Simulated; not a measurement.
# YZnC4N4: from a guess to a relaxed structure, part 3 of 3

Aim: relax a trial structure of YZnC4N4 and see where it ends.

DFT PBE, scalar-relativistic, plane waves, PAW.

### Step 5. Spin check on a coarse mesh

Contents of input.yaml:

```yaml
crystal:
  lattice:
    - [3.5030144235, -3.9363718134, 0.0]
    - [3.5030144235, 3.9363718134, 0.0]
    - [0.0, 0.0, 8.1028020063]
  atoms:
    - { symbol: "Y", position: [0.0, 0.0, 0.0] }
    - { symbol: Zn, position: [0.5, 0.5, 0.5] }
    - { symbol: C, position: [0.2197653513, 0.7802346487, 0.7855944257], spin: 1.0 }
    - { symbol: C, position: [0.7802346487, 0.2197653513, 0.2144055743], spin: 1.0 }
    - { symbol: C, position: [0.2197653513, 0.7802346487, 0.2144055743], spin: 1.0 }
    - { symbol: C, position: [0.7802346487, 0.2197653513, 0.7855944257], spin: 1.0 }
    - { symbol: "N", position: [0.3200917628, 0.6799082372, 0.6786698072], spin: 1.0 }
    - { symbol: "N", position: [0.6799082372, 0.3200917628, 0.3213301928], spin: 1.0 }
    - { symbol: "N", position: [0.3200917628, 0.6799082372, 0.3213301928], spin: 1.0 }
    - { symbol: "N", position: [0.6799082372, 0.3200917628, 0.6786698072], spin: 1.0 }
basis:
  ecutwfc: 420
kpoints:
  mp_grid: { grid: [4, 4, 2] }
hamiltonian:
  xc: pbe
scf:
  occupations: { method: gaussian, width: 0.1 }
  lower_state_search: "off"
output:
  forces: true
  stress: true
  eigenvalues: true
  populations: true
magnetization:
  spin_polarized: true
```

Command:

```console
$ dft run input.yaml --threads 1 --pin off --max-ram 2560MiB --backend cpu --events-out ev --progress --plain --runs-dir out
```

What it wrote, shortened:

```text
[...]
SCF converged after 22 iterations
Magnetization: 0.7488 μB (29.8744 up, 29.1256 down)
Absolute magnetization: 0.7785 μB (∫|ρ↑−ρ↓|, with the PAW one-centre terms)
Spin contamination: 0.0024 ħ² per cell (⟨S²⟩ above its minimum at these occupations)
[...]
Free energy (F): -9704.355032 eV
[...]
E sigma→0 (E₀):  -9704.345306 eV
Entropy (-TS):   -0.019452 eV (-1.945 meV/atom)
Fermi energy:    3.088180 eV
[...]
--- Löwdin populations: 10 sites ---
  site symbol       q [e]    m [muB]
     0      Y      9.9785     0.5034
     1     Zn     10.5390     0.0000
     2      C      4.1380     0.0115
     3      C      4.1380     0.0115
     4      C      4.1380     0.0115
     5      C      4.1380     0.0115
     6      N      5.3584     0.0448
     7      N      5.3584     0.0448
     8      N      5.3584     0.0448
     9      N      5.3584     0.0448
  spilling = 0.008425 (of n_electrons = 59.000000)
```

Run time: 17 s. Hardware: 1 thread of Intel Xeon 6975P-C (Granite Rapids), shared host; peak memory 0.62 GiB.

By site:

| atom | moment in the atom's sphere (μB) | Löwdin electrons |
| --- | --- | --- |
| Y1 | 0.16 | 9.98 |
| Zn2 | 0.00 | 10.54 |
| C3 | 0.00 | 4.14 |
| C4 | 0.00 | 4.14 |
| C5 | 0.00 | 4.14 |
| C6 | 0.00 | 4.14 |
| N7 | 0.02 | 5.36 |
| N8 | 0.02 | 5.36 |
| N9 | 0.02 | 5.36 |
| N10 | 0.02 | 5.36 |

The Löwdin counts miss 0.50 of the 59 electrons, which the atomic orbitals do not span, so they are no charges.

The same cell is solved with trial moments on C and N. The largest site moment that stays is 0.16 μB and the cell's total 0.75 μB. The workflow keeps spin only above 0.25 μB on a site, so the next run goes without spin, although a moment survived, so a magnetic state may lie a little lower.

### Step 6. Final relaxation

The end of the coarse run is made exact in the group found at a tolerance of 0.06 Å and reduced to its primitive cell.

Contents of input.yaml:

```yaml
crystal:
  lattice:
    - [3.5030144235, -3.9363718134, 0.0]
    - [3.5030144235, 3.9363718134, 0.0]
    - [0.0, 0.0, 8.1028020063]
  atoms:
    - { symbol: "Y", position: [0.0, 0.0, 0.0] }
    - { symbol: Zn, position: [0.5, 0.5, 0.5] }
    - { symbol: C, position: [0.2197653513, 0.7802346487, 0.7855944257] }
    - { symbol: C, position: [0.7802346487, 0.2197653513, 0.2144055743] }
    - { symbol: C, position: [0.2197653513, 0.7802346487, 0.2144055743] }
    - { symbol: C, position: [0.7802346487, 0.2197653513, 0.7855944257] }
    - { symbol: "N", position: [0.3200917628, 0.6799082372, 0.6786698072] }
    - { symbol: "N", position: [0.6799082372, 0.3200917628, 0.3213301928] }
    - { symbol: "N", position: [0.3200917628, 0.6799082372, 0.3213301928] }
    - { symbol: "N", position: [0.6799082372, 0.3200917628, 0.6786698072] }
basis:
  ecutwfc: 420
kpoints:
  mp_grid: { grid: [8, 8, 6] }
hamiltonian:
  xc: pbe
scf:
  occupations: { method: gaussian, width: 0.1 }
output:
  forces: true
  stress: true
  eigenvalues: true
  write_density: true
  write_potential: true
  elf: true
  volumetric_format: npy
relax:
  adjacent_minimum: "off"
  f_tol: 0.01
  max_steps: 80
  cell: { stress_tol: 0.05 }
```

Command:

```console
$ dft run input.yaml --threads 1 --pin off --max-ram 2560MiB --backend cpu --events-out ev --progress --plain --runs-dir out
```

What it wrote:

```text
Warning: RAYON_NUM_THREADS=1 ignored (pool sized by the plan → 1); use --threads N
[... 11 set-up lines as earlier in the session ...]
Crystal: 10 atoms, lattice volume = 223.462 Å³
Basis set: ecut = 420 eV, 4369 PW (Γ), exchange–correlation on 72×72×120 points (8 copies of the dense FFT grid, shifted against one another)
Bands: 40, of which v1, the nominal top of the filled ones, is band 30 counted from 1 (29 counted from 0)
[... 1 set-up line as earlier in the session ...]
Space group: Cmmm (ITA 65), of the structure as read, at distance tolerance 6.1e-5 Å
k-points: 84 of 384
[... 12 set-up lines as earlier in the session ...]
SCF iter   1: F=—  HF=-9704.377863 eV  |F-HF|=—  |Δ(HF+E_count)|=         —  Δρ=7.55e-3  dr2=3.23e-1  ethr=1.77e-3  ⟨swp⟩=6.0  Hψ=14640  notcnv=0  defer=2
preconditioner: auto → LDOS  [metal: Δε(μ)=0.014 eV  Ē_g=10.163 eV  σ=0.100 eV  W_gap=0.08  n_scr=36 (ndim 8)  ℏωp=17.7 eV  f_vac=0.235  D(μ)=6.39/eV (n_scr^D=40)  β→1.0]
SCF iter   2: F=—  HF=-9704.363878 eV  |F-HF|=—  |Δ(HF+E_count)|=   1.40e-2  Δρ=5.50e-3  dr2=1.84e-1  ethr=5.48e-4  ⟨swp⟩=2.0  Hψ=4709  notcnv=0  defer=154
SCF iter   3: F=—  HF=-9704.366680 eV  |F-HF|=—  |Δ(HF+E_count)|=   2.80e-3  Δρ=5.93e-3  dr2=1.01e-1  ethr=3.12e-4  ⟨swp⟩=2.0  Hψ=5681  notcnv=0  defer=154
SCF iter   4: F=—  HF=-9704.337425 eV  |F-HF|=—  |Δ(HF+E_count)|=   2.93e-2  Δρ=2.55e-3  dr2=2.77e-2  ethr=1.72e-4  ⟨swp⟩=2.0  Hψ=6428  notcnv=0  defer=208
SCF iter   5: F=—  HF=-9704.333026 eV  |F-HF|=—  |Δ(HF+E_count)|=   4.40e-3  Δρ=1.35e-3  dr2=5.40e-3  ethr=4.69e-5  ⟨swp⟩=2.0  Hψ=5153  notcnv=0  defer=208
SCF iter   6: F=—  HF=-9704.333666 eV  |F-HF|=—  |Δ(HF+E_count)|=   6.39e-4  Δρ=4.86e-4  dr2=9.39e-4  ethr=9.16e-6  ⟨swp⟩=2.0  Hψ=5521  notcnv=0  defer=208
SCF iter   7: F=—  HF=-9704.334140 eV  |F-HF|=—  |Δ(HF+E_count)|=   4.74e-4  Δρ=1.68e-4  dr2=8.66e-5  ethr=1.59e-6  ⟨swp⟩=2.1  Hψ=5060  notcnv=0  defer=208
SCF iter   8: F=—  HF=-9704.334337 eV  |F-HF|=—  |Δ(HF+E_count)|=   1.97e-4  Δρ=4.30e-5  dr2=5.11e-6  ethr=1.47e-7  ⟨swp⟩=2.0  Hψ=5589  notcnv=0  defer=208
SCF iter   9: F=—  HF=-9704.334345 eV  |F-HF|=—  |Δ(HF+E_count)|=   7.20e-6  Δρ=9.42e-6  dr2=2.65e-7  ethr=8.66e-9  ⟨swp⟩=2.2  Hψ=5099  notcnv=0  defer=208
SCF iter  10: F=-9704.334345 eV  HF=-9704.334345 eV  |F-HF|=2.13e-8  |Δ(HF+E_count)|=   4.88e-7  Δρ=3.77e-6  dr2=3.49e-8  ethr=1.69e-10  ⟨swp⟩=14.9  Hψ=25858  notcnv=0
SCF 1 converged in 10 iterations: F = -9704.334345 eV  dr2 = 3.49e-8
relax step   1: F+E_penalty+E_count = -9704.33434506 eV  Δ(F+E_penalty+E_count) = +0.000e0 eV  max|allowed force component| = 1.587e-2 eV/Å  Δτ_max = 0.0000 Å  P = +0.042 GPa  Ω = 223.462 Å³  (10 SCF iters, dr2 threshold 1.00e-7 eV, accepted)
[... from here on, the SCF cycles and remarks between the steps are left out ...]
relax step   2: F+E_penalty+E_count = -9704.33440896 eV  Δ(F+E_penalty+E_count) = -6.390e-5 eV  max|allowed force component| = 2.013e-2 eV/Å  Δτ_max = 0.0049 Å  P = -0.044 GPa  Ω = 223.768 Å³  energy of the carried Pulay correction = -5.263e-4 eV  (9 SCF iters, dr2 threshold 6.18e-8 eV, accepted)
relax step   3: F+E_penalty+E_count = -9704.33515866 eV  Δ(F+E_penalty+E_count) = -7.497e-4 eV  max|allowed force component| = 1.822e-2 eV/Å  Δτ_max = 0.0042 Å  P = -0.024 GPa  Ω = 223.650 Å³  energy of the carried Pulay correction = -3.236e-4 eV  (9 SCF iters, dr2 threshold 3.68e-8 eV, accepted)
relax step   4: F+E_penalty+E_count = -9704.33600781 eV  Δ(F+E_penalty+E_count) = -8.492e-4 eV  max|allowed force component| = 1.942e-2 eV/Å  Δτ_max = 0.0071 Å  P = -0.027 GPa  Ω = 223.503 Å³  energy of the carried Pulay correction = -7.069e-5 eV  (9 SCF iters, dr2 threshold 2.08e-8 eV, accepted)
relax step   5: F+E_penalty+E_count = -9704.33659440 eV  Δ(F+E_penalty+E_count) = -5.866e-4 eV  max|allowed force component| = 2.576e-2 eV/Å  Δτ_max = 0.0122 Å  P = -0.030 GPa  Ω = 223.311 Å³  energy of the carried Pulay correction = +2.591e-4 eV  (9 SCF iters, dr2 threshold 2.36e-8 eV, accepted)
relax step   6: F+E_penalty+E_count = -9704.33634401 eV  Δ(F+E_penalty+E_count) = +2.504e-4 eV  max|allowed force component| = 6.427e-3 eV/Å  Δτ_max = 0.0016 Å  P = +0.013 GPa  Ω = 223.495 Å³  energy of the carried Pulay correction = -5.739e-5 eV  (8 SCF iters, dr2 threshold 4.15e-8 eV, accepted)
relax step   7: F+E_penalty+E_count = -9704.33712061 eV  Δ(F+E_penalty+E_count) = -7.766e-4 eV  max|allowed force component| = 6.332e-3 eV/Å  Δτ_max = 0.0000 Å  P = +0.018 GPa  Ω = 223.495 Å³  stress off target by 7.01e-2 GPa  SCF on the basis re-selected at this cell (its energy is not comparable with the rows above)  (7 SCF iters)
relax step   8: F+E_penalty+E_count = -9704.33761630 eV  Δ(F+E_penalty+E_count) = -4.957e-4 eV  max|allowed force component| = 5.730e-2 eV/Å  Δτ_max = 0.0077 Å  P = -0.094 GPa  Ω = 223.322 Å³  energy of the carried Pulay correction = +3.549e-4 eV  (10 SCF iters, dr2 threshold 1.23e-8 eV, accepted)
relax step   9: F+E_penalty+E_count = -9704.33787131 eV  Δ(F+E_penalty+E_count) = -2.550e-4 eV  max|allowed force component| = 6.656e-3 eV/Å  Δτ_max = 0.0038 Å  P = +0.005 GPa  Ω = 223.276 Å³  energy of the carried Pulay correction = +4.261e-4 eV  (6 SCF iters, dr2 threshold 2.05e-7 eV, accepted)
relax step  10: F+E_penalty+E_count = -9704.33766508 eV  Δ(F+E_penalty+E_count) = +2.062e-4 eV  max|allowed force component| = 6.535e-3 eV/Å  Δτ_max = 0.0000 Å  P = +0.005 GPa  Ω = 223.276 Å³  stress off target by 2.22e-2 GPa  SCF on the basis re-selected at this cell (its energy is not comparable with the rows above)  (7 SCF iters)
basis re-selected at this cell: Δ(F+E_penalty+E_count) = +2.062e-4 eV, ΔP = +0.000 GPa vs the last step (what re-selecting the basis moved, of the pressure what is left beyond the Pulay correction that the steps carried, after the strain that the cell walked since its last selection, with what the two solves' SCF thresholds leave and, on support functions, any second-order correction that the steps lacked; it is no measure of the basis error at this ecutwfc). This SCF's stress stands 2.22e-2 GPa from its target on what of the cell is left free (relax.cell.stress_tol is 5.00e-2 GPa) and its largest allowed force component is 6.53e-3 eV/Å (relax.f_tol is 1.00e-2 eV/Å): within both
SCF converged after 7 iterations
Free energy (F): -9704.337665 eV
Harris-Foulkes:  -9704.337665 eV  (|F-HF|=2.00e-11)
Internal energy: -9704.309672 eV  (E = F + TS)
E sigma→0 (E₀):  -9704.323668 eV
Entropy (-TS):   -0.027994 eV (-2.799 meV/atom)
Fermi energy:    3.057629 eV
--- Per-component energies (eV) ---
  E_band       = -476.500041
  E_kinetic    = 1287.333706
  E_local      = -5767.461256  (includes V_loc(G=0)·N_el)
  E_nonlocal   = 971.155233
  E_hartree    = 2182.464591
  E_xc         = -727.475575
  E_vxc        = -772.510669  (∫ρ·V_xc dr)
  E_paw        = -5563.352665  (= ΣΔE_a)
  E_vpaw       = -559.946242  (= ΣTr[D̂ρ^β])
  E_aug_tail   = 0.000049  (compensation charges beyond the density's cutoff)
  E_ewald      = -2086.973754
  E_smearing   = -0.027994  (= −TS)
  E_closure    = -0.000000  (closes the sum)
  Σ components = -9704.337665   (vs F -9704.337665, Δ=0.00e0)
--- Forces (eV/Å), atoms counted from 1 ---
  atom   1  Y      0.00000000     0.00000000     0.00000000
  atom   2  Zn     0.00000000     0.00000000     0.00000000
  atom   3  C     -0.00000000     0.00486358     0.00509703
  atom   4  C      0.00000000    -0.00486358    -0.00509703
  atom   5  C     -0.00000000     0.00486358    -0.00509703
  atom   6  C      0.00000000    -0.00486358     0.00509703
  atom   7  N      0.00000000    -0.00598449    -0.00653475
  atom   8  N     -0.00000000     0.00598449     0.00653475
  atom   9  N      0.00000000    -0.00598449     0.00653475
  atom  10  N      0.00000000     0.00598449    -0.00653475
  max |Σ_I F_I| component: 5.20e-18 eV/Å
--- Stress (GPa, compression-positive) ---
        0.002032       0.000000      -0.000000
        0.000000      -0.008634      -0.000000
       -0.000000      -0.000000       0.022248
  P = ⅓ Tr σ = 0.0052 GPa (0.052 kbar)
--- Band table (eV; the first three rows and the last of 84) ---
  k-point 0: bands = ["-41.0955", "-21.3610", "-20.9761", "-20.9596", "-16.1735", "-16.0497", "-15.9228", "-15.8766", "-7.2123", "-6.3682", "-5.3587", "-5.2566", "-4.9168", "-4.8960", "-4.8231", "-4.6028", "-3.5349", "-3.2614", "-2.5646", "-2.4977", "-2.4578", "-2.2405", "-1.9272", "-1.9083", "-1.8321", "-1.6160", "-1.5680", "-1.5393", "-0.7291", "2.7453", "3.0201", "3.5795", "3.6655", "4.1767", "5.5350", "5.9937", "6.0729", "6.1064", "7.1498", "7.3943"]
[... 3 lines left out ...]
--- Relaxed structure (8 steps of the walk, 8 accepted, 2 SCFs on fresh bases) ---
  F+E_penalty+E_count = -9704.33766508 eV   max|allowed force component| = 6.535e-3 eV/Å   (the final SCF, on the basis selected at the relaxed cell)
  cell:  # Å, volume = 223.2759 Å³
    - [3.50332888720821, -3.8539260785030205, -3.9943433353341206e-18]
    - [3.50332888720821, 3.8539260785030205, -3.994343335334148e-18]
    - [-9.239292014978044e-18, -2.905938388952097e-32, 8.268514910454169]
  atoms:
    - { symbol: Y, position: [-1.377159252074063e-20, 1.377159252074158e-20, 2.140893328786813e-20] }
    - { symbol: Zn, position: [0.49999999999999994, 0.49999999999999994, 0.5] }
    - { symbol: C, position: [0.21955496105249434, 0.7804450389475055, 0.7847947850383942] }
    - { symbol: C, position: [0.7804450389475055, 0.21955496105249434, 0.2152052149616057] }
    - { symbol: C, position: [0.21955496105249434, 0.7804450389475055, 0.2152052149616057] }
    - { symbol: C, position: [0.7804450389475055, 0.21955496105249434, 0.7847947850383942] }
    - { symbol: N, position: [0.3168663155050855, 0.6831336844949144, 0.6759156156415271] }
    - { symbol: N, position: [0.6831336844949144, 0.3168663155050855, 0.3240843843584728] }
    - { symbol: N, position: [0.3168663155050855, 0.6831336844949144, 0.3240843843584728] }
    - { symbol: N, position: [0.6831336844949144, 0.3168663155050855, 0.6759156156415271] }
```

Run time: 3.8 min. Hardware: 1 thread of Intel Xeon 6975P-C (Granite Rapids), shared host; peak memory 0.86 GiB.

The steps of the relaxation:

```
step  E - E(step 1) (eV/cell)  largest force component (eV/Å)  pressure (GPa)  volume (Å³)
   1                   0.0000                          0.0159            0.04       223.46
   2                  -0.0001                          0.0201           -0.04       223.77
   3                  -0.0008                          0.0182           -0.02       223.65
   4                  -0.0017                          0.0194           -0.03       223.50
   5                  -0.0022                          0.0258           -0.03       223.31
   6                  -0.0020                          0.0064            0.01       223.50
   7                  -0.0028                          0.0063            0.02       223.50
   8                  -0.0033                          0.0573           -0.09       223.32
   9                  -0.0035                          0.0067            0.00       223.28
  10                  -0.0033                          0.0065            0.01       223.28
```

Step 1 is the start. Steps 7, 10 each repeat the geometry before them on a plane-wave basis chosen anew, so the energy can jump there without any move.

Lengths and angles in the start's conventional setting:

|  | before | after | change |
| --- | --- | --- | --- |
| a (Å) | 7.006 | 7.007 | 0.0 % |
| b (Å) | 7.873 | 7.708 | -2.1 % |
| c (Å) | 8.103 | 8.269 | +2.0 % |
| volume (Å³/atom) | 22.35 | 22.33 | -0.1 % |
| shortest distance (Å) | 1.172 | 1.172 | -0.1 % |
| space group (0.01 Å) | Cmmm | Cmmm | same |

The run keeps the 8 symmetry operations of the start, so it could not have lowered the symmetry.

Axes a, b and c in the maps are those of this run's conventional cell (a, b, c = 7.007, 7.708, 8.269 Å).

Density in a lattice plane of the grid's cell (edges 7.71 and 8.27 Å, at 0.000 of the third edge), which holds Y and Zn and C and N.

Ten even steps from '0' (0.00 e/Å³) to '9' (38.41 e/Å³):
```
0000000000000000000000
0000000000000000000000
0000000000000000000000
0000000000000000000000
0000000000000000000000
0000001000000000100000
0000000000000000000000
0000000000000000000000
0000000000020000000000
0000000000393000000000
0000000000020000000000
0000000000000000000000
0000000000000000000000
0000001000000000100000
0000000000000000000000
0000000000000000000000
0000000000000000000000
0000000000000000000000
0000000000000000000000
0000000000000000000000
```
Columns run along the first of these edges and rows up along the second, over one cell in 22 and 20 even steps from the bottom left corner. Atoms in the plane (fractional): Y at (0.00, 0.00), Zn at (0.50, 0.50), C at (0.78, 0.78), C at (0.22, 0.22), C at (0.78, 0.22), C at (0.22, 0.78), N at (0.68, 0.68), N at (0.32, 0.32), N at (0.68, 0.32), N at (0.32, 0.68).

ELF in the same plane.

Ten even steps from '0' (0.00) to '9' (0.95):
```
8872143200000002341278
8624898631000136898426
1159987642000246789951
0399615764101467516993
0388448886202688844883
0256787268404862787652
0024686488313884686420
0012578994111499875210
0000135531000135531000
0000000011000110000000
0000135531000135531000
0012578994111499875210
0024686488313884686420
0256787268404862787652
0388448886202688844883
0399615764101467516993
1159987642000246789951
8624898631000136898426
8872143200000002341278
3783000000000000000387
```
Columns run along the first of these edges and rows up along the second, over one cell in 22 and 20 even steps from the bottom left corner. Atoms in the plane (fractional): Y at (0.00, 0.00), Zn at (0.50, 0.50), C at (0.78, 0.78), C at (0.22, 0.22), C at (0.78, 0.22), C at (0.22, 0.78), N at (0.68, 0.68), N at (0.32, 0.32), N at (0.68, 0.32), N at (0.32, 0.68).

Both are smooth fields of the valence electrons: close to the nuclei they are not physical.

Maxima of ELF outside the ion cores: 0.96 in the shell around C, 0.7 Å from C; 0.91 on the N–Zn line, 0.6 Å from N; 0.86 between the atoms, 0.6 Å from N.

### Step 7. Summary of results

What follows sums up all 3 parts. Changes of volume or cell count from the first structure of part 1.

```
                                                              quantity                                                                      value
                                symmetry at the end (tolerance 0.05 Å)                                                  space group Cmmm (No. 65)
                                                     conventional cell  a = 7.007 Å, b = 7.708 Å, c = 8.269 Å, α = 90.00°, β = 90.00°, γ = 90.00°
                                                                volume                                                              22.33 Å³/atom
energy over the elements (uncorrected; H, N, O, F and Cl as molecules)                                                              +0.32 eV/atom
                                                       gap on the mesh                                                               none (metal)
```

The space group Cmmm (No. 65) is kept, and the volume per atom grows by 3.4 % from the first guess. The formation energy is positive, so the separate elements lie lower. No finished test with a distortion of lower symmetry is shown, so the end may be a saddle point. Some metallic runs here have no spin polarisation while others do; where cell and settings agree, the difference is what magnetism gains. Other magnetic orders were not searched.
